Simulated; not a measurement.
# S: a trial structure relaxed

Aim: relax S from this start, F type (C2/c, No. 15), and see where it ends.

Program: an electronic-structure code. Level of theory: DFT PBE, scalar-relativistic, plane waves, PAW. These are calculated values, not measurements.

3 further runs of the same task are left out: 3 set aside as unsound or not needed.

### Step 1. The system as given

It takes space group C2/c (No. 15, monoclinic). The conventional cell has a = 6.936 Å, b = 4.136 Å, c = 9.181 Å, α = 90.00°, β = 102.17°, γ = 90.00°. S (site symmetry 1) is surrounded by 1 S at 1.88 Å.

Coordinates:

```
CELL_PARAMETERS angstrom
3.46801 -2.06819 0.00000
3.46801 2.06819 0.00000
-1.93543 0.00000 8.97444
ATOMIC_POSITIONS crystal
S 0.96800 0.60200 0.09970
S 0.39800 0.03200 0.40030
S 0.03200 0.39800 0.90030
S 0.60200 0.96800 0.59970
```

This is candidate A: F type (C2/c, No. 15).

### Step 2. A first look at the start (candidate A)

Input file input.yaml:

```yaml
crystal:
  lattice:
    - [3.4680092621, -2.0681946145, 0.0]
    - [3.4680092621, 2.0681946145, 0.0]
    - [-1.935426609, 0.0, 8.9744387027]
  atoms:
    - { symbol: S, position: [0.968, 0.602, 0.0997] }
    - { symbol: S, position: [0.398, 0.032, 0.4003] }
    - { symbol: S, position: [0.032, 0.398, 0.9003] }
    - { symbol: S, position: [0.602, 0.968, 0.5997] }
basis:
  ecutwfc: 420
kpoints:
  mp_grid: { grid: [6, 6, 2] }
hamiltonian:
  xc: pbe
scf:
  occupations: { method: gaussian, width: 0.1 }
  lower_state_search: "off"
output:
  forces: true
  stress: true
  eigenvalues: true
```

The program printed, shortened:

```text
[...]
SCF converged after 8 iterations
Free energy (F): -3605.956126 eV
[...]
E sigma→0 (E₀):  -3605.938415 eV
Entropy (-TS):   -0.035421 eV (-8.855 meV/atom)
Fermi energy:    1.625984 eV
[...]
--- Forces (eV/Å), atoms counted from 1 ---
  atom   1  S      0.02224788     0.03882308     1.33742737
  atom   2  S     -0.02224788     0.03882308    -1.33742737
  atom   3  S     -0.02224788    -0.03882308    -1.33742737
  atom   4  S      0.02224788    -0.03882308     1.33742737
[...]
--- Stress (GPa, compression-positive) ---
       -2.450360       0.000000      -0.167038
        0.000000      -1.281803       0.000000
       -0.167038       0.000000       3.608957
  P = ⅓ Tr σ = -0.0411 GPa (-0.411 kbar)
--- Band table (eV; the first three rows and the last of 26) ---
  k-point 0: bands = ["-14.3788", "-14.2309", "-8.9857", "-8.0898", "-3.8779", "-2.2116", "-1.5799", "-1.5261", "-1.4856", "-1.3737", "1.6743", "1.9212", "2.0407", "2.3680", "5.3409", "6.2339"]
[...]
```

Run time: 1.7 s. Hardware: 1 thread of an x86-64 CPU, shared host; peak memory 0.4 GiB.

Read-out: pressure 0.0 GPa, largest force 1.34 eV/Å, gap on this mesh none (metal). With stress or forces this large, a rough relaxation on a coarse mesh goes ahead of the careful one.

### Step 3. A loose first relaxation (candidate A)

input.yaml: that of step 2 with these lines changed.

```diff
@@ -23 +23,6 @@
   eigenvalues: true
+relax:
+  adjacent_minimum: "off"
+  f_tol: 0.04
+  max_steps: 70
+  cell: { stress_tol: 0.4 }
```

The program printed:

```text
Warning: RAYON_NUM_THREADS=1 ignored (pool sized by the plan → 1); use --threads N
Engine: dft, x86_64-unknown-linux-gnu
Pseudopotentials: kind: paw
Pseudopotential: S, paw, valence charge 6, recommended cutoff 420 eV (normal), S.paw
Functional definition: PBE
  parameter kappa = 0.804
  parameter beta = 0.06672455060314922
  exchange = pbe_x(kappa = kappa, mu = beta*pi^2/3)
  correlation = pbe_c(beta = beta)
Crystal: 4 atoms, lattice volume = 128.739 Å³
Basis set: ecut = 420 eV, 2513 PW (Γ), exchange–correlation on 54×54×128 points (8 copies of the dense FFT grid, shifted against one another)
Bands: 16, of which v1, the nominal top of the filled ones, is band 12 counted from 1 (11 counted from 0)
Symmetry: 4 space group operations
Space group: C2/c (ITA 15), of the structure as read, at distance tolerance 5.0e-5 Å
k-points: 26 of 72
Non-local potential: S, projectors of the file, l = 0: 2, l = 1: 2, l = 2: 2
PAW form: soft (Blöchl's): semilocal exchange-correlation on the pseudo side does not see the compensation charge
PAW one-centre angular grid: S, 110 points (default); XC on 64 Gauss nodes
Initial density: superposition of atomic densities (neutral atoms: chi_scale 0, normalization atom), corrected by the library's trained network
Initial wavefunctions: pseudopotential atomic-orbital guess
Functional: x = pbe(κ = 0.804, μ = 0.2195149727645171), c = pbe(β = 0.06672455060314922)
SCF iter   1: F=—  HF=-3605.962476 eV  |F-HF|=—  |Δ(HF+E_count)|=         —  Δρ=3.64e-3  dr2=1.96e-2  ethr=1.77e-3  ⟨swp⟩=6.3  Hψ=2494  notcnv=0
preconditioner: auto → LDOS  [metal: Δε(μ)=0.019 eV  Ē_g=8.776 eV  σ=0.100 eV  W_gap=0.10  n_scr=20 (ndim 8)  ℏωp=16.0 eV  f_vac=0.015  D(μ)=7.05/eV (n_scr^D=62)  β→1.0]
SCF iter   2: F=—  HF=-3605.957882 eV  |F-HF|=—  |Δ(HF+E_count)|=   4.59e-3  Δρ=2.32e-3  dr2=8.44e-3  ethr=8.17e-5  ⟨swp⟩=2.0  Hψ=908  notcnv=0
preconditioner: auto → Kerker (q_TF=auto, 2.062 Å⁻¹)  [metal: Δε(μ)=0.013 eV  Ē_g=8.760 eV  σ=0.100 eV  W_gap=0.08  n_scr=20 (ndim 8)  ℏωp=16.0 eV  f_vac=0.008  D(μ)=7.05/eV (n_scr^D=66)  β→0.5]
SCF iter   3: F=—  HF=-3605.955846 eV  |F-HF|=—  |Δ(HF+E_count)|=   2.04e-3  Δρ=7.25e-4  dr2=1.27e-3  ethr=3.51e-5  ⟨swp⟩=2.0  Hψ=672  notcnv=0
SCF iter   4: F=—  HF=-3605.956098 eV  |F-HF|=—  |Δ(HF+E_count)|=   2.51e-4  Δρ=1.74e-4  dr2=8.97e-5  ethr=5.31e-6  ⟨swp⟩=2.9  Hψ=744  notcnv=0
SCF iter   5: F=—  HF=-3605.956114 eV  |F-HF|=—  |Δ(HF+E_count)|=   1.66e-5  Δρ=5.10e-5  dr2=5.33e-6  ethr=3.74e-7  ⟨swp⟩=2.1  Hψ=648  notcnv=0
SCF iter   6: F=—  HF=-3605.956124 eV  |F-HF|=—  |Δ(HF+E_count)|=   9.30e-6  Δρ=2.02e-5  dr2=1.09e-6  ethr=2.22e-8  ⟨swp⟩=2.1  Hψ=645  notcnv=0
SCF iter   7: F=—  HF=-3605.956126 eV  |F-HF|=—  |Δ(HF+E_count)|=   1.88e-6  Δρ=6.73e-6  dr2=1.05e-7  ethr=4.53e-9  ⟨swp⟩=2.0  Hψ=650  notcnv=0
SCF iter   8: F=-3605.956126 eV  HF=-3605.956126 eV  |F-HF|=1.34e-8  |Δ(HF+E_count)|=   1.70e-7  Δρ=2.19e-6  dr2=5.96e-9  ethr=4.17e-10  ⟨swp⟩=5.2  Hψ=1849  notcnv=0
SCF 1 converged in 8 iterations: F = -3605.956126 eV  dr2 = 5.96e-9
relax step   1: F+E_penalty+E_count = -3605.95612586 eV  Δ(F+E_penalty+E_count) = +0.000e0 eV  max|allowed force component| = 1.337e0 eV/Å  Δτ_max = 0.0000 Å  P = -0.041 GPa  Ω = 128.739 Å³  (8 SCF iters, dr2 threshold 1.00e-7 eV, accepted)
Crystal: 4 atoms, lattice volume = 115.455 Å³
Basis set: ecut = 420 eV, 2263 PW (Γ), exchange–correlation on 54×54×128 points (8 copies of the dense FFT grid, shifted against one another)
Initial density: handed on by an earlier stage of this run
Initial wavefunctions: those handed on with the density
iter 1 solved again at ethr=9.66e-5 eV; its pass at ethr=3.10e-3 eV (dr2=2.32e-2 eV) is discarded
SCF iter   1: F=—  HF=-3606.370083 eV  |F-HF|=—  |Δ(HF+E_count)|=         —  Δρ=6.57e-3  dr2=2.38e-2  ethr=9.66e-5  ⟨swp⟩=1.3  Hψ=2939  notcnv=0
preconditioner: auto → Kerker (q_TF=auto, 2.100 Å⁻¹)  [metal: Δε(μ)=0.051 eV  Ē_g=8.615 eV  σ=0.100 eV  W_gap=0.28  n_scr=20 (ndim 8)  ℏωp=16.9 eV  f_vac=0.000  D(μ)=4.37/eV (n_scr^D=36)]
SCF iter   2: F=—  HF=-3606.369653 eV  |F-HF|=—  |Δ(HF+E_count)|=   4.31e-4  Δρ=3.74e-3  dr2=7.93e-3  ethr=9.66e-5  ⟨swp⟩=1.0  Hψ=416  notcnv=0
SCF iter   3: F=—  HF=-3606.370483 eV  |F-HF|=—  |Δ(HF+E_count)|=   8.30e-4  Δρ=3.66e-4  dr2=1.81e-4  ethr=3.30e-5  ⟨swp⟩=2.0  Hψ=728  notcnv=0
SCF iter   4: F=—  HF=-3606.370697 eV  |F-HF|=—  |Δ(HF+E_count)|=   2.14e-4  Δρ=9.35e-5  dr2=1.39e-5  ethr=7.56e-7  ⟨swp⟩=2.0  Hψ=627  notcnv=0
SCF iter   5: F=—  HF=-3606.370707 eV  |F-HF|=—  |Δ(HF+E_count)|=   9.66e-6  Δρ=3.43e-5  dr2=2.09e-6  ethr=5.78e-8  ⟨swp⟩=2.2  Hψ=644  notcnv=0
SCF iter   6: F=-3606.370710 eV  HF=-3606.370710 eV  |F-HF|=1.93e-7  |Δ(HF+E_count)|=   3.21e-6  Δρ=8.24e-6  dr2=1.03e-7  ethr=1.67e-9  ⟨swp⟩=7.0  Hψ=2095  notcnv=0
SCF 2 converged in 6 iterations: F = -3606.370710 eV  dr2 = 1.03e-7
relax step   2: F+E_penalty+E_count = -3606.37071033 eV  Δ(F+E_penalty+E_count) = -4.146e-1 eV  max|allowed force component| = 2.487e-1 eV/Å  Δτ_max = 0.1564 Å  P = -2.606 GPa  Ω = 115.455 Å³  energy of the carried Pulay correction = +3.049e-4 eV  (6 SCF iters, dr2 threshold 4.00e-7 eV, accepted)
Crystal: 4 atoms, lattice volume = 101.929 Å³
Basis set: ecut = 420 eV, 1997 PW (Γ), exchange–correlation on 54×54×128 points (8 copies of the dense FFT grid, shifted against one another)
iter 1 solved again at ethr=1.17e-4 eV; its pass at ethr=3.10e-3 eV (dr2=2.81e-2 eV) is discarded
SCF iter   1: F=—  HF=-3606.552892 eV  |F-HF|=—  |Δ(HF+E_count)|=         —  Δρ=8.04e-3  dr2=2.83e-2  ethr=1.17e-4  ⟨swp⟩=1.5  Hψ=2915  notcnv=0
preconditioner: auto → Kerker (q_TF=auto, 2.144 Å⁻¹)  [metal: Δε(μ)=0.053 eV  Ē_g=8.598 eV  σ=0.100 eV  W_gap=0.29  n_scr=20 (ndim 8)  ℏωp=18.0 eV  f_vac=0.000  D(μ)=3.30/eV (n_scr^D=30)]
SCF iter   2: F=—  HF=-3606.553520 eV  |F-HF|=—  |Δ(HF+E_count)|=   6.28e-4  Δρ=4.63e-3  dr2=9.71e-3  ethr=1.17e-4  ⟨swp⟩=1.0  Hψ=416  notcnv=0
SCF iter   3: F=—  HF=-3606.554877 eV  |F-HF|=—  |Δ(HF+E_count)|=   1.36e-3  Δρ=3.85e-4  dr2=1.27e-4  ethr=4.05e-5  ⟨swp⟩=2.0  Hψ=674  notcnv=0
SCF iter   4: F=—  HF=-3606.554903 eV  |F-HF|=—  |Δ(HF+E_count)|=   2.54e-5  Δρ=7.49e-5  dr2=5.37e-6  ethr=5.30e-7  ⟨swp⟩=2.0  Hψ=629  notcnv=0
SCF iter   5: F=—  HF=-3606.554908 eV  |F-HF|=—  |Δ(HF+E_count)|=   5.72e-6  Δρ=2.23e-5  dr2=5.75e-7  ethr=2.24e-8  ⟨swp⟩=2.1  Hψ=644  notcnv=0
SCF iter   6: F=-3606.554909 eV  HF=-3606.554909 eV  |F-HF|=3.53e-8  |Δ(HF+E_count)|=   8.44e-7  Δρ=4.52e-6  dr2=2.04e-8  ethr=1.67e-9  ⟨swp⟩=5.3  Hψ=1984  notcnv=0
SCF 3 converged in 6 iterations: F = -3606.554909 eV  dr2 = 2.04e-8
relax step   3: F+E_penalty+E_count = -3606.55490929 eV  Δ(F+E_penalty+E_count) = -1.842e-1 eV  max|allowed force component| = 1.000e0 eV/Å  Δτ_max = 0.1962 Å  P = -3.590 GPa  Ω = 101.929 Å³  energy of the carried Pulay correction = +6.515e-4 eV  (6 SCF iters, dr2 threshold 4.00e-7 eV, accepted)
[... from here on, the SCF cycles and remarks between the steps are left out ...]
relax step   4: F+E_penalty+E_count = -3606.65950918 eV  Δ(F+E_penalty+E_count) = -1.046e-1 eV  max|allowed force component| = 2.342e-1 eV/Å  Δτ_max = 0.0211 Å  P = -0.272 GPa  Ω = 92.143 Å³  energy of the carried Pulay correction = +9.289e-4 eV  (6 SCF iters, dr2 threshold 4.00e-7 eV, accepted)
relax step   5: F+E_penalty+E_count = -3606.68402617 eV  Δ(F+E_penalty+E_count) = -2.452e-2 eV  max|allowed force component| = 2.932e-1 eV/Å  Δτ_max = 0.0462 Å  P = -0.447 GPa  Ω = 90.042 Å³  energy of the carried Pulay correction = +9.917e-4 eV  (6 SCF iters, dr2 threshold 4.00e-7 eV, accepted)
relax step   6: F+E_penalty+E_count = -3606.77741014 eV  Δ(F+E_penalty+E_count) = -9.338e-2 eV  max|allowed force component| = 3.327e-1 eV/Å  Δτ_max = 0.0470 Å  P = -0.382 GPa  Ω = 90.226 Å³  energy of the carried Pulay correction = +9.862e-4 eV  (6 SCF iters, dr2 threshold 4.00e-7 eV, accepted)
relax step   7: F+E_penalty+E_count = -3607.08610912 eV  Δ(F+E_penalty+E_count) = -3.087e-1 eV  max|allowed force component| = 2.321e-1 eV/Å  Δτ_max = 0.0653 Å  P = +0.127 GPa  Ω = 87.801 Å³  energy of the carried Pulay correction = +1.060e-3 eV  (6 SCF iters, dr2 threshold 4.00e-7 eV, accepted)
relax step   8: F+E_penalty+E_count = -3607.30048445 eV  Δ(F+E_penalty+E_count) = -2.144e-1 eV  max|allowed force component| = 2.031e-1 eV/Å  Δτ_max = 0.0653 Å  P = +0.627 GPa  Ω = 85.061 Å³  energy of the carried Pulay correction = +1.146e-3 eV  (6 SCF iters, dr2 threshold 4.00e-7 eV, accepted)
relax step   9: F+E_penalty+E_count = -3607.36373298 eV  Δ(F+E_penalty+E_count) = -6.325e-2 eV  max|allowed force component| = 3.374e-2 eV/Å  Δτ_max = 0.0455 Å  P = +0.710 GPa  Ω = 87.829 Å³  energy of the carried Pulay correction = +1.059e-3 eV  (6 SCF iters, dr2 threshold 4.00e-7 eV, accepted)
relax step  10: F+E_penalty+E_count = -3607.40624118 eV  Δ(F+E_penalty+E_count) = -4.251e-2 eV  max|allowed force component| = 2.428e-2 eV/Å  Δτ_max = 0.0519 Å  P = +0.066 GPa  Ω = 93.215 Å³  energy of the carried Pulay correction = +8.973e-4 eV  (6 SCF iters, dr2 threshold 4.00e-7 eV, accepted)
relax step  11: F+E_penalty+E_count = -3607.43941254 eV  Δ(F+E_penalty+E_count) = -3.317e-2 eV  max|allowed force component| = 3.609e-1 eV/Å  Δτ_max = 0.0592 Å  P = +1.874 GPa  Ω = 94.770 Å³  energy of the carried Pulay correction = +8.521e-4 eV  (6 SCF iters, dr2 threshold 4.00e-7 eV, accepted)
relax step  12: F+E_penalty+E_count = -3607.45117429 eV  Δ(F+E_penalty+E_count) = -1.176e-2 eV  max|allowed force component| = 1.369e0 eV/Å  Δτ_max = 0.0128 Å  P = -2.344 GPa  Ω = 99.805 Å³  energy of the carried Pulay correction = +7.097e-4 eV  (6 SCF iters, dr2 threshold 4.00e-7 eV, accepted)
relax step  13: F+E_penalty+E_count = -3607.55963207 eV  Δ(F+E_penalty+E_count) = -1.085e-1 eV  max|allowed force component| = 4.032e-1 eV/Å  Δτ_max = 0.0475 Å  P = +1.052 GPa  Ω = 102.785 Å³  energy of the carried Pulay correction = +6.284e-4 eV  (5 SCF iters, dr2 threshold 4.00e-7 eV, accepted)
relax step  14: F+E_penalty+E_count = -3607.57904274 eV  Δ(F+E_penalty+E_count) = -1.941e-2 eV  max|allowed force component| = 2.713e-2 eV/Å  Δτ_max = 0.0476 Å  P = -0.016 GPa  Ω = 104.184 Å³  energy of the carried Pulay correction = +5.909e-4 eV  (5 SCF iters, dr2 threshold 4.00e-7 eV, accepted)
relax step  15: F+E_penalty+E_count = -3607.53646692 eV  Δ(F+E_penalty+E_count) = +4.258e-2 eV  max|allowed force component| = 3.824e-1 eV/Å  Δτ_max = 0.0543 Å  P = +0.047 GPa  Ω = 103.865 Å³  energy of the carried Pulay correction = +5.994e-4 eV  (7 SCF iters, rejected (line search))
relax step  16: F+E_penalty+E_count = -3607.58556403 eV  Δ(F+E_penalty+E_count) = -6.521e-3 eV  max|allowed force component| = 3.073e-2 eV/Å  Δτ_max = 0.0404 Å  P = -0.059 GPa  Ω = 104.037 Å³  energy of the carried Pulay correction = +5.949e-4 eV  (7 SCF iters, accepted)
relax step  17: F+E_penalty+E_count = -3607.58372880 eV  Δ(F+E_penalty+E_count) = +1.835e-3 eV  max|allowed force component| = 9.635e-2 eV/Å  Δτ_max = 0.0845 Å  P = -0.274 GPa  Ω = 103.139 Å³  energy of the carried Pulay correction = +6.189e-4 eV  (7 SCF iters, rejected (line search))
relax step  18: F+E_penalty+E_count = -3607.58763513 eV  Δ(F+E_penalty+E_count) = -2.071e-3 eV  max|allowed force component| = 1.348e-2 eV/Å  Δτ_max = 0.0210 Å  P = -0.021 GPa  Ω = 102.894 Å³  energy of the carried Pulay correction = +6.254e-4 eV  (6 SCF iters, accepted)
relax step  19: F+E_penalty+E_count = -3607.58931958 eV  Δ(F+E_penalty+E_count) = -1.684e-3 eV  max|allowed force component| = 1.452e-2 eV/Å  Δτ_max = 0.0206 Å  P = -0.018 GPa  Ω = 102.208 Å³  energy of the carried Pulay correction = +6.440e-4 eV  (6 SCF iters, accepted)
Basis set: ecut = 420 eV, 1999 PW (Γ), exchange–correlation on 48×48×150 points (8 copies of the dense FFT grid, shifted against one another)
Initial wavefunctions: pseudopotential atomic-orbital guess (no wavefunctions were taken with the density)
iter 1 solved again at ethr=5.71e-7 eV; its pass at ethr=3.10e-3 eV (dr2=1.37e-4 eV) is discarded
SCF iter   1: F=—  HF=-3607.598393 eV  |F-HF|=—  |Δ(HF+E_count)|=         —  Δρ=4.59e-4  dr2=2.18e-5  ethr=5.71e-7  ⟨swp⟩=3.0  Hψ=3524  notcnv=0
preconditioner: auto → none  [insulator: Δε(μ)=1.047 eV  Ē_g=9.257 eV  σ=0.100 eV  W_gap=1.00  n_scr=14 (ndim 8)  ℏωp=18.0 eV  f_vac=0.026  D(μ)=0.00/eV (n_scr^D=0)  ε∞_Penn≈4.8]
SCF iter   2: F=—  HF=-3607.598474 eV  |F-HF|=—  |Δ(HF+E_count)|=   8.06e-5  Δρ=2.34e-4  dr2=5.51e-6  ethr=9.10e-8  ⟨swp⟩=1.0  Hψ=426  notcnv=0
SCF iter   3: F=—  HF=-3607.598492 eV  |F-HF|=—  |Δ(HF+E_count)|=   1.76e-5  Δρ=1.33e-5  dr2=4.33e-7  ethr=2.30e-8  ⟨swp⟩=2.2  Hψ=654  notcnv=0
SCF iter   4: F=—  HF=-3607.598491 eV  |F-HF|=—  |Δ(HF+E_count)|=   5.64e-7  Δρ=2.97e-6  dr2=8.44e-9  ethr=1.80e-9  ⟨swp⟩=2.0  Hψ=629  notcnv=0
SCF iter   5: F=-3607.598491 eV  HF=-3607.598491 eV  |F-HF|=1.76e-10  |Δ(HF+E_count)|=   1.01e-9  Δρ=1.02e-6  dr2=4.15e-10  ethr=1.07e-11  ⟨swp⟩=5.0  Hψ=1607  notcnv=0
SCF 20 converged in 5 iterations: F = -3607.598491 eV  dr2 = 4.15e-10
relax step  20: F+E_penalty+E_count = -3607.59849094 eV  Δ(F+E_penalty+E_count) = -9.171e-3 eV  max|allowed force component| = 2.309e-2 eV/Å  Δτ_max = 0.0000 Å  P = +0.099 GPa  Ω = 102.208 Å³  stress off target by 2.45e-1 GPa  SCF on the basis re-selected at this cell (its energy is not comparable with the rows above)  (5 SCF iters)
basis re-selected at this cell: Δ(F+E_penalty+E_count) = -9.171e-3 eV, ΔP = +0.117 GPa vs the last step (what re-selecting the basis moved, of the pressure what is left beyond the Pulay correction that the steps carried, after the strain that the cell walked since its last selection, with what the two solves' SCF thresholds leave and, on support functions, any second-order correction that the steps lacked; it is no measure of the basis error at this ecutwfc). The dense FFT grid was sized anew with the basis: this SCF ran on 24×24×75 points, the steps before it on 27×27×64, so part of this shift can come from that change (see relax.cell in the input reference). This SCF's stress stands 2.45e-1 GPa from its target on what of the cell is left free (relax.cell.stress_tol is 4.00e-1 GPa) and its largest allowed force component is 2.31e-2 eV/Å (relax.f_tol is 4.00e-2 eV/Å): within both
SCF converged after 5 iterations
Free energy (F): -3607.598491 eV
Harris-Foulkes:  -3607.598491 eV  (|F-HF|=1.76e-10)
Internal energy: -3607.598491 eV  (E = F + TS)
E sigma→0 (E₀):  -3607.598491 eV
Fermi energy:    3.514127 eV
--- Per-component energies (eV) ---
  E_band       = -71.802260
  E_kinetic    = 420.197347
  E_local      = -703.214324  (includes V_loc(G=0)·N_el)
  E_nonlocal   = 116.104855
  E_hartree    = 229.266749
  E_xc         = -383.821485
  E_vxc        = -343.461855  (∫ρ·V_xc dr)
  E_paw        = -2401.086866  (= ΣΔE_a)
  E_vpaw       = -19.961716  (= ΣTr[D̂ρ^β])
  E_aug_tail   = 0.000006  (compensation charges beyond the density's cutoff)
  E_ewald      = -885.044773
  E_smearing   = -0.000000  (= −TS)
  E_closure    = -0.000000  (closes the sum)
  Σ components = -3607.598491   (vs F -3607.598491, Δ=0.00e0)
--- Forces (eV/Å), atoms counted from 1 ---
  atom   1  S     -0.00750640    -0.00032321     0.02308593
  atom   2  S      0.00750640    -0.00032321    -0.02308593
  atom   3  S      0.00750640     0.00032321    -0.02308593
  atom   4  S     -0.00750640     0.00032321     0.02308593
  max |Σ_I F_I| component: 1.73e-18 eV/Å
--- Stress (GPa, compression-positive) ---
       -0.014688      -0.000000       0.028667
       -0.000000       0.068793      -0.000000
        0.028667      -0.000000       0.242294
  P = ⅓ Tr σ = 0.0988 GPa (0.988 kbar)
--- Band table (eV; the first three rows and the last of 26) ---
  k-point 0: bands = ["-12.9941", "-12.9505", "-7.8121", "-7.4843", "-2.3642", "-1.4132", "1.9168", "1.9443", "1.9535", "1.9826", "5.4168", "5.4415", "5.4813", "5.5406", "5.5700", "8.2585"]
  k-point 1: bands = ["-12.9725", "-12.9725", "-7.6553", "-7.6553", "-1.9100", "-1.9100", "1.9349", "1.9349", "1.9634", "1.9634", "5.4784", "5.4784", "5.5038", "5.5038", "6.5928", "6.5928"]
  k-point 2: bands = ["-12.8111", "-12.7718", "-7.5747", "-7.2729", "-2.1900", "-1.3217", "0.5047", "0.5711", "2.0641", "2.0975", "4.0365", "4.1737", "5.5620", "5.6740", "5.8370", "8.4036"]
  k-point 25: bands = ["-11.4033", "-11.4033", "-5.5730", "-5.5730", "-1.5607", "-1.5607", "-1.5040", "-1.5040", "-0.3126", "-0.3126", "2.0822", "2.0822", "2.1371", "2.1371", "7.6795", "7.6795"]
--- Relaxed structure (19 steps of the walk, 17 accepted, 1 SCFs on fresh bases) ---
  F+E_penalty+E_count = -3607.59849094 eV   max|allowed force component| = 2.309e-2 eV/Å   (the final SCF, on the basis selected at the relaxed cell)
  cell:  # Å, volume = 102.2076 Å³
    - [2.1747029364747124, -2.155914881374744, 0.05153196951553318]
    - [2.1747029364747124, 2.155914881374744, 0.05153196951553318]
    - [-1.0803049084154976, 0.0, 10.874282755520756]
  atoms:
    - { symbol: S, position: [1.0163219343053553, 0.5163591871723964, 0.08680219252684858] }
    - { symbol: S, position: [0.48364081282760374, -0.016321934305355196, 0.41319780747315143] }
    - { symbol: S, position: [-0.016321934305355223, 0.4836408128276037, 0.9131978074731515] }
    - { symbol: S, position: [0.5163591871723965, 1.0163219343053553, 0.5868021925268487] }
```

Run time: 31 s. Hardware: 1 thread of an x86-64 CPU, shared host; peak memory 0.42 GiB.

Step by step:

```
step  E - E(step 1) (eV/cell)  largest force component (eV/Å)  pressure (GPa)  volume (Å³)
   1                   0.0000                          1.3374           -0.04       128.74
   2                  -0.4146                          0.2487           -2.61       115.46
   3                  -0.5988                          1.0002           -3.59       101.93
   4                  -0.7034                          0.2342           -0.27        92.14
   5                  -0.7279                          0.2932           -0.45        90.04
   6                  -0.8213                          0.3327           -0.38        90.23
   7                  -1.1300                          0.2321            0.13        87.80
   8                  -1.3444                          0.2031            0.63        85.06
   9                  -1.4076                          0.0337            0.71        87.83
  10                  -1.4501                          0.0243            0.07        93.22
  11                  -1.4833                          0.3609            1.87        94.77
  12                  -1.4950                          1.3690           -2.34        99.81
  13                  -1.6035                          0.4032            1.05       102.79
  14                  -1.6229                          0.0271           -0.02       104.18
  15                  -1.5803                          0.3824            0.05       103.86
  16                  -1.6294                          0.0307           -0.06       104.04
  17                  -1.6276                          0.0963           -0.27       103.14
  18                  -1.6315                          0.0135           -0.02       102.89
  19                  -1.6332                          0.0145           -0.02       102.21
  20                  -1.6424                          0.0231            0.10       102.21
```

Step 1 is the start. Step 20 repeats the geometry before it on a plane-wave basis chosen anew for that cell, so its energy need not be comparable with the rows above. The walk judges its steps with a correction for the finite basis (Pulay term) that this column leaves out, so accepted steps can climb here and lower ones be refused.

Lengths and angles in the start's conventional setting:

|  | before | after | change |
| --- | --- | --- | --- |
| a (Å) | 6.936 | 4.351 | -37.3 % |
| b (Å) | 4.136 | 4.312 | +4.2 % |
| c (Å) | 9.181 | 10.928 | +19.0 % |
| β (°) | 102.17 | 94.32 | -7.7 % |
| volume (Å³/atom) | 32.18 | 25.55 | -20.6 % |
| shortest distance (Å) | 1.876 | 1.892 | +0.8 % |
| space group (0.01 Å) | C2/c | C2/m | changed |

(Continued in part 2 of 3.)
